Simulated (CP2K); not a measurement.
**Na2H2O2 ((NaOH)2 ring), step by step**

We compute a geometry optimisation (GFN1-xTB), then vibrational wavenumbers of Na2H2O2 ((NaOH)2 ring). 

Program for the calculation: CP2K 2026.2.

3 further runs of the same task are left out: 2 that didn't finish, 1 set aside as unsound or not needed.

**1. Starting point**

Na2H2O2 has 6 atoms, charge 0, and is taken as a singlet. All atoms were displaced at random from a relaxed shape. The run starts from this shape.

Bond lengths: Na1–O2 2.064 Å, O2–Na3 2.066 Å, Na1–O4 2.033 Å, Na3–O4 2.031 Å, O2–H5 0.919 Å, O4–H6 0.964 Å. Angles: Na1–O2–Na3 83.8°, O2–Na1–O4 95.3°, O2–Na3–O4 95.3°, Na1–O4–Na3 85.5°, Na1–O2–H5 135.3°, Na3–O2–H5 140.5°, Na1–O4–H6 132.2°, Na3–O4–H6 142.3°.

**2. A geometry optimisation at GFN1-xTB (run 1)**

qs.inp reads:

```
&GLOBAL
   PROJECT qs
   RUN_TYPE GEO_OPT
   PRINT_LEVEL LOW
&END GLOBAL
&FORCE_EVAL
   METHOD QS
   &DFT
      CHARGE 0
      MULTIPLICITY 1
      ! Quickstep
      &QS
         METHOD XTB
         EPS_DEFAULT 1.0E-10
         &XTB
            GFN_TYPE 1
            CHECK_ATOMIC_CHARGES F
         &END XTB
      &END QS
      &POISSON
         PERIODIC NONE
         POISSON_SOLVER ANALYTIC
      &END POISSON
      ! SCF settings
      &SCF
         SCF_GUESS ATOMIC
         EPS_SCF 1.0E-07
         MAX_SCF 80
         ADDED_MOS 2
         &DIAGONALIZATION
            ALGORITHM STANDARD
         &END DIAGONALIZATION
         &MIXING
            METHOD BROYDEN_MIXING
            ALPHA 0.2
            NBUFFER 8
         &END MIXING
         &SMEAR ON
            METHOD FERMI_DIRAC
            ELECTRONIC_TEMPERATURE [K] 300
         &END SMEAR
      &END SCF
      &PRINT
         &MOMENTS
            PERIODIC F
            REFERENCE COM
            MAX_MOMENT 1
         &END MOMENTS
         &MULLIKEN OFF
         &END MULLIKEN
         &HIRSHFELD OFF
         &END HIRSHFELD
      &END PRINT
   &END DFT
   ! structure
   &SUBSYS
      ! box in angstrom
      &CELL
         ABC [angstrom] 20.3 18 17.6
         PERIODIC NONE
      &END CELL
      &COORD
         Na     0.645383    -0.966279    -0.702115
         O      1.355046     0.549340     0.505365
         Na    -0.648178     0.994129     0.745569
         O     -1.317212    -0.487262    -0.471792
         H      2.185731     0.879499     0.719897
         H     -2.124002    -0.869194    -0.834569
      &END COORD
      &TOPOLOGY
         &CENTER_COORDINATES
         &END CENTER_COORDINATES
      &END TOPOLOGY
   &END SUBSYS
&END FORCE_EVAL
! ionic moves
&MOTION
   &GEO_OPT
      OPTIMIZER BFGS
      MAX_ITER 100
      MAX_FORCE 1.0E-04
      RMS_FORCE 6.7E-05
   &END GEO_OPT
   &PRINT
      &TRAJECTORY
         &EACH
            GEO_OPT 1
         &END EACH
      &END TRAJECTORY
      &FORCES ON
         &EACH
            GEO_OPT 1
         &END EACH
      &END FORCES
      &RESTART OFF
      &END RESTART
      &RESTART_HISTORY OFF
      &END RESTART_HISTORY
   &END PRINT
&END MOTION
```

The run is started by

```bash
$ OMP_NUM_THREADS=1 cp2k.psmp -i qs.inp -o qs.out
```

Log:

```text
CP2K| version string:                                       CP2K version 2026.2
[...]
 GLOBAL| Method name                                                        CP2K
[...]
 GLOBAL| Run type                                                        GEO_OPT
[...]
                             - Atoms:                                          6
[...]
                             - Spherical basis functions:                     20
[...]
 Number of electrons:                                                         16
[...]
     1 NoMix/Diag. 0.20E+00    0.0     1.37317359       -10.8510644582 -1.09E+01
[...]
  *** SCF run converged in    47 steps ***
[...]
 ENERGY| Total FORCE_EVAL ( QS ) energy [hartree]            -11.096691365851351
[...]
 OPT| Step number                                                              0
[...]
 OPT| Total energy [hartree]                                      -11.0966913659
[...]
 OPT| Step number                                                             11
[...]
 OPT| Total energy [hartree]                                      -11.0988654727
[...]
 OPT| Step number                                                             12
[...]
 OPT| Total energy [hartree]                                      -11.0988648809
[...]
 ***                    GEOMETRY OPTIMIZATION COMPLETED                      ***
[...]
    20 Broy./Diag. 0.20E+00    0.0     0.00000005       -11.0988649183 -1.33E-07
  *** SCF run converged in    20 steps ***
[...]
  Fermi energy:                                                -0.19919422855359
[...]
 TB_DIPOLE| Moment [Debye]         -0.00663421       0.00146913       0.01795392
 TB_DIPOLE| Derivative [a.u.]       0.00000000       0.00000000       0.00000000
 ENERGY| Total FORCE_EVAL ( QS ) energy [hartree]            -11.098864918281793
[...]
```

Run time: 0.74 s. Hardware: 1 thread of Arm Neoverse V1, shared host.

The path in brief:

```csv
step,energy from the first frame kept (eV),largest force (eV/Å)
1,0.0000,0.4987
2,-0.0071,0.1503
3,-0.0109,0.3052
4,-0.0136,0.2831
5,-0.0150,0.1224
6,-0.0154,0.0280
7,-0.0156,0.0335
8,-0.0157,0.0373
9,-0.0158,0.0253
10,-0.0159,0.0186
11,-0.0160,0.0147
12,-0.0159,0.0072
13,-0.0159,0.0072
```

After the run. Bond lengths: Na1–O2 2.082 Å, O2–Na3 2.082 Å, Na1–O4 2.082 Å, Na3–O4 2.082 Å, O2–H5 0.959 Å, O4–H6 0.959 Å. Angles: Na1–O2–Na3 82.4°, O2–Na1–O4 97.6°, O2–Na3–O4 97.6°, Na1–O4–Na3 82.4°, Na1–O2–H5 139.1°, Na3–O2–H5 138.5°, Na1–O4–H6 139.1°, Na3–O4–H6 138.5°.

**3. The harmonic vibrations at GFN1-xTB (run 2)**

calc.py reads:

```python
import numpy as np
from ase import Atoms
from ase.calculators.cp2k import CP2K
from ase.vibrations import Vibrations
from ase.thermochemistry import IdealGasThermo

atoms = Atoms(['Na', 'O', 'Na', 'O', 'H', 'H'],
              positions=[(10.783940, 8.024053, 8.125082),
                         (11.514651, 9.552733, 9.335330),
                         (9.487683, 9.970933, 9.560129),
                         (8.757323, 8.449447, 8.340571),
                         (12.356747, 9.898541, 9.636716),
                         (7.911236, 8.120976, 8.031528)])
atoms.set_cell([20.4, 17.9, 17.6])
atoms.center()
template = """
&FORCE_EVAL
    METHOD QS
    &DFT
        CHARGE 0
        MULTIPLICITY 1
        ! Quickstep
        &QS
            METHOD XTB
            EPS_DEFAULT 1.0E-10
            &XTB
                GFN_TYPE 1
                CHECK_ATOMIC_CHARGES F
            &END XTB
        &END QS
        ! cluster boundary conditions
        &POISSON
            PERIODIC NONE
            POISSON_SOLVER ANALYTIC
        &END POISSON
        ! SCF settings
        &SCF
            SCF_GUESS ATOMIC
            EPS_SCF 1.0E-08
            MAX_SCF 80
            ADDED_MOS 2
            &DIAGONALIZATION
                ALGORITHM STANDARD
            &END DIAGONALIZATION
            &MIXING
                METHOD BROYDEN_MIXING
                ALPHA 0.2
                NBUFFER 8
            &END MIXING
            &SMEAR ON
                METHOD FERMI_DIRAC
                ELECTRONIC_TEMPERATURE [K] 300
            &END SMEAR
        &END SCF
        &PRINT
            &MOMENTS
                PERIODIC F
                REFERENCE COM
                MAX_MOMENT 1
            &END MOMENTS
            &MULLIKEN OFF
            &END MULLIKEN
            &HIRSHFELD OFF
            &END HIRSHFELD
        &END PRINT
    &END DFT
    ! atoms, cell and kinds
    &SUBSYS
    &END SUBSYS
&END FORCE_EVAL
"""
calculator = CP2K(command="cp2k.psmp -s", label="calc", inp=template, basis_set=None, basis_set_file=None, potential_file=None, pseudo_potential=None, xc=None, cutoff=None, max_scf=None, charge=None, uks=False,
            force_eval_method=None, print_level="LOW", poisson_solver=None, stress_tensor=False)
atoms.calc = calculator
energy = atoms.get_potential_energy()
print(f"energy {energy:.6f} eV")
vib = Vibrations(atoms, delta=0.02)
vib.run()
vib.summary()
modes = vib.get_energies()[-12:]
thermo = IdealGasThermo(vib_energies=modes, potentialenergy=energy, atoms=atoms, geometry="nonlinear", symmetrynumber=4, spin=0, ignore_imag_modes=True)
thermo.get_gibbs_energy(temperature=298.15, pressure=101325.0)
```

The run is started by

```bash
$ OMP_NUM_THREADS=1 python calc.py
```

Log:

```text
energy -302.015476 eV
---------------------
  #    meV     cm^-1
---------------------
  0    1.1i      8.5i
  1    0.7i      6.0i
  2    0.6i      5.1i
  3    0.0i      0.0i
  4    0.0i      0.0i
  5    0.0i      0.0i
  6   15.3     123.7
  7   22.0     177.5
  8   27.4     220.8
  9   30.5     246.3
 10   34.4     277.4
 11   41.4     333.5
 12   46.3     373.1
 13   47.5     382.9
 14   48.7     392.6
 15   49.5     399.6
 16  457.1    3686.7
 17  457.4    3689.4
---------------------
Zero-point energy: 0.639 eV
Enthalpy components at T = 298.15 K:
===============================
Enthalpy components at T = 298.15 K:
===============================
E_pot               -302.015 eV
E_ZPE                  0.639 eV
Cv_trans (0->T)        0.039 eV
Cv_rot (0->T)          0.039 eV
Cv_vib (0->T)          0.120 eV
-------------------------------
U                   -301.179 eV
===============================
(C_v -> C_p)           0.026 eV
-------------------------------
H                   -301.154 eV
===============================

Entropy components at T = 298.15 K and P = 101325.0 Pa:
=================================================
{"":15s}{"S":13s}     {"T*S:13s}
S_trans (1 bar)    0.0016946 eV/K        0.505 eV
S_rot              0.0009934 eV/K        0.296 eV
S_elec             0.0000000 eV/K        0.000 eV
S_vib              0.0006916 eV/K        0.206 eV
S (1 bar -> P)    -0.0000011 eV/K       -0.000 eV
-------------------------------------------------
S                  0.0033784 eV/K        1.007 eV
=================================================

Free energy components at T = 298.15 K and P = 101325.0 Pa:
=======================
    H       -301.154 eV
 -T*S         -1.007 eV
-----------------------
    G       -302.161 eV
=======================
```

calc.out, shortened:

```text
CP2K| version string:                                       CP2K version 2026.2
[...]
 GLOBAL| Method name                                                        CP2K
[...]
 GLOBAL| Run type                                                   ENERGY_FORCE
[...]
 *** WARNING in qs_kind_types.F:2330 :: Information provided in the input ***
[... 121 lines left out ...]
  Fermi energy:                                                -0.19919422145483
[...]
  *** SCF run converged in    24 steps ***
[...]
 TB_DIPOLE| Moment [Debye]         -0.00524141      -0.05985674       0.01611607
[... 50 lines left out ...]
  Electronic entropic energy:                                  -0.00000000000000
[...]
  *** SCF run converged in    24 steps ***
[...]
```

Run time: 3.3 s. Hardware: 1 thread of Arm Neoverse V1, shared host.

**4. Summary of results**

```
                                                                  quantity             value
                                  run 1, GFN1-xTB: total energy at the end      -11.09886 Eh
                run 1, GFN1-xTB: dipole moment (from atomic charges alone)            0.02 D
                                        run 1, GFN1-xTB: dispersion energy      -3.05 kJ/mol
                               run 2, GFN1-xTB: lowest harmonic wavenumber          124 cm⁻¹
                              run 2, GFN1-xTB: highest harmonic wavenumber         3689 cm⁻¹
                                        run 2, GFN1-xTB: zero-point energy       61.7 kJ/mol
run 2, GFN1-xTB: ideal-gas entropy at 298.15 K (symmetry number 4 as used)  77.9 cal/(mol K)
```

In words: The optimisation (run 1, GFN1-xTB) took 12 steps and changed the energy by -0.059 eV. All 12 modes (run 2, GFN1-xTB) are real, so the shape is a minimum at this level.
